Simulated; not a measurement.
# WCl2: a trial structure relaxed

Aim: relax WCl2 from this start, tetragonal zirconia type (P4_2/nmc, No. 137), and see where it ends.

Program: an electronic-structure code. Level of theory: DFT PBE, scalar-relativistic, plane waves, PAW. These are calculated values, not measurements.

**1. The system as given**

The structure is tetragonal, space group P4_2/nmc (No. 137). Conventional cell: a = 4.651 Å, b = 4.651 Å, c = 6.696 Å, α = 90.00°, β = 90.00°, γ = 90.00°. W (site symmetry -4m2) is surrounded by 8 Cl at 2.69 to 3.06 Å. Cl (site symmetry 2mm) is surrounded by 4 W at 2.69 to 3.06 Å.

As a file:

```cif
data_structure
_symmetry_space_group_name_H-M 'P 1'
_symmetry_Int_Tables_number 1
_cell_length_a 4.6513
_cell_length_b 4.6513
_cell_length_c 6.6960
_cell_angle_alpha 90.000
_cell_angle_beta 90.000
_cell_angle_gamma 90.000
_cell_volume 144.86
loop_
_atom_site_label
_atom_site_type_symbol
_atom_site_fract_x
_atom_site_fract_y
_atom_site_fract_z
_atom_site_occupancy
W1 W 0.00000 0.00000 0.00000 1
W2 W 0.50000 0.50000 0.50000 1
Cl1 Cl 0.00000 0.50000 0.20300 1
Cl2 Cl 0.00000 0.50000 0.70300 1
Cl3 Cl 0.50000 0.00000 0.29700 1
Cl4 Cl 0.50000 0.00000 0.79700 1
```

**2. Quick check of gap, pressure and forces**

Contents of input.yaml:

```yaml
crystal:
  lattice:
    - [4.6512544482, 0.0, 0.0]
    - [0.0, 4.6512544482, 0.0]
    - [0.0, 0.0, 6.6960163173]
  atoms:
    - { symbol: W, position: [0.0, 0.0, 0.0] }
    - { symbol: W, position: [0.5, 0.5, 0.5] }
    - { symbol: Cl, position: [0.0, 0.5, 0.203] }
    - { symbol: Cl, position: [0.0, 0.5, 0.703] }
    - { symbol: Cl, position: [0.5, 0.0, 0.297] }
    - { symbol: Cl, position: [0.5, 0.0, 0.797] }
basis:
  ecutwfc: 420
kpoints:
  mp_grid: { grid: [4, 4, 4] }
hamiltonian:
  xc: pbe
scf:
  occupations: { method: gaussian, width: 0.1 }
  lower_state_search: "off"
output:
  forces: true
  stress: true
  eigenvalues: true
```

Launch:

```console
> dft run input.yaml --threads 1 --pin off --max-ram 2560MiB --backend cpu --events-out ev --progress --plain --runs-dir out
```

The program printed, cut to the lines that bear on the results:

```text
Warning: RAYON_NUM_THREADS=1 ignored (pool sized by the plan → 1); use --threads N
[...]
Pseudopotentials: kind: paw
Pseudopotential: W, paw, valence charge 14, recommended cutoff 420 eV (normal), W.paw
Pseudopotential: Cl, paw, valence charge 7, recommended cutoff 420 eV (normal), Cl.paw
Functional definition: PBE
[...]
Crystal: 6 atoms, lattice volume = 144.863 Å³
Basis set: ecut = 420 eV, 2831 PW (Γ), exchange–correlation on 64×64×90 points (8 copies of the dense FFT grid, shifted against one another)
Bands: 34, of which v1, the nominal top of the filled ones, is band 28 counted from 1 (27 counted from 0)
Symmetry: 16 space group operations
Space group: P42/nmc (ITA 137), of the structure as read, at distance tolerance 5.3e-5 Å
[...]
SCF converged after 7 iterations
Free energy (F): -25082.224563 eV
[...]
E sigma→0 (E₀):  -25082.218619 eV
Entropy (-TS):   -0.011889 eV (-1.981 meV/atom)
Fermi energy:    8.126943 eV
[...]
--- Forces (eV/Å), atoms counted from 1 ---
  atom   1  W      0.00000000     0.00000000    -0.00000000
  atom   2  W      0.00000000     0.00000000    -0.00000000
  atom   3  Cl    -0.00000000     0.00000000    -0.18660302
  atom   4  Cl     0.00000000     0.00000000    -0.18660302
  atom   5  Cl    -0.00000000     0.00000000     0.18660302
  atom   6  Cl     0.00000000     0.00000000     0.18660302
[...]
--- Stress (GPa, compression-positive) ---
      -14.804620       0.000000       0.000000
        0.000000     -14.804620       0.000000
        0.000000       0.000000     -12.560448
  P = ⅓ Tr σ = -14.0566 GPa (-140.566 kbar)
--- Band table (eV; the first three rows and the last of 18) ---
[...]
```

Run time: 7.1 s. Hardware: 1 thread of Arm Neoverse V1, shared host; peak memory 0.38 GiB.

From the probe: pressure -14.1 GPa, largest force 0.19 eV/Å, gap on this mesh 0.11 eV. With stress or forces this large, a rough relaxation on a coarse mesh goes ahead of the careful one.

(Part 1 of 3 ends here.)
